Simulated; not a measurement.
# C4H10B, SMILES [CH2]CB(C)C: a comparison of dispersion corrections

Computed with the program's Python interface.

Run as a notebook:

```python
import dft

BASIS_SET = "def2-SVP"

c4h10b = (
    dft.Crystal.molecule()
    .atom("C", (-2.1252, -0.4373, 0.4505))
    .atom("C", (-0.9354, -0.9333, -0.3608))
    .atom("B", (0.3517, -0.0117, -0.1356))
    .atom("C", (0.3638, 1.4991, -0.6397))
    .atom("C", (1.6417, -0.6178, 0.5716))
    .atom("H", (-1.8964, -0.4417, 1.538))
    .atom("H", (-2.44, 0.5778, 0.1271))
    .atom("H", (-0.7046, -1.9749, -0.0535))
    .atom("H", (-1.1981, -0.9375, -1.4392))
    .atom("H", (0.5103, 2.1761, 0.2269))
    .atom("H", (1.1948, 1.6404, -1.3611))
    .atom("H", (-0.5945, 1.7487, -1.1401))
    .atom("H", (2.4393, 0.1508, 0.6409))
    .atom("H", (1.3758, -0.9594, 1.5932))
    .atom("H", (2.0166, -1.4794, -0.0184))
)
```

```python
model = c4h10b.calculation().basis(gaussian=BASIS_SET).spin("collinear", total=1)
for name in ["pbe", "pbe0"]:
    for correction in ("d3bj", "d4"):
        data = model.functional(name, dispersion=correction).run(threads=1).report
        print(f"{name:8s} {correction:5s} total {data['free_energy_ev']:.5f} eV, of which dispersion {1000 * data['dispersion']['energy']['ev']:.2f} meV")
```

    pbe      d3bj  total -4975.10678 eV, of which dispersion -291.80 meV
    pbe      d4    total -4975.08513 eV, of which dispersion -270.16 meV
    pbe0     d3bj  total -4976.31851 eV, of which dispersion -250.42 meV
    pbe0     d4    total -4976.29647 eV, of which dispersion -228.38 meV

What to keep in mind:
- Total energies depend on the basis set; only differences at equal settings carry meaning.
- The geometry is a force-field or estimated start, not a minimum of this method, and the basis set is short of its limit. D4 holds the three-body term, and d3bj doesn't.
- The run takes the species as open-shell (spin multiplicity 2), which needn't be its ground state.
- Hardware and time: 22 s on 1 thread of Arm Neoverse V2, with other jobs on the host, peak memory 0.39 GiB.
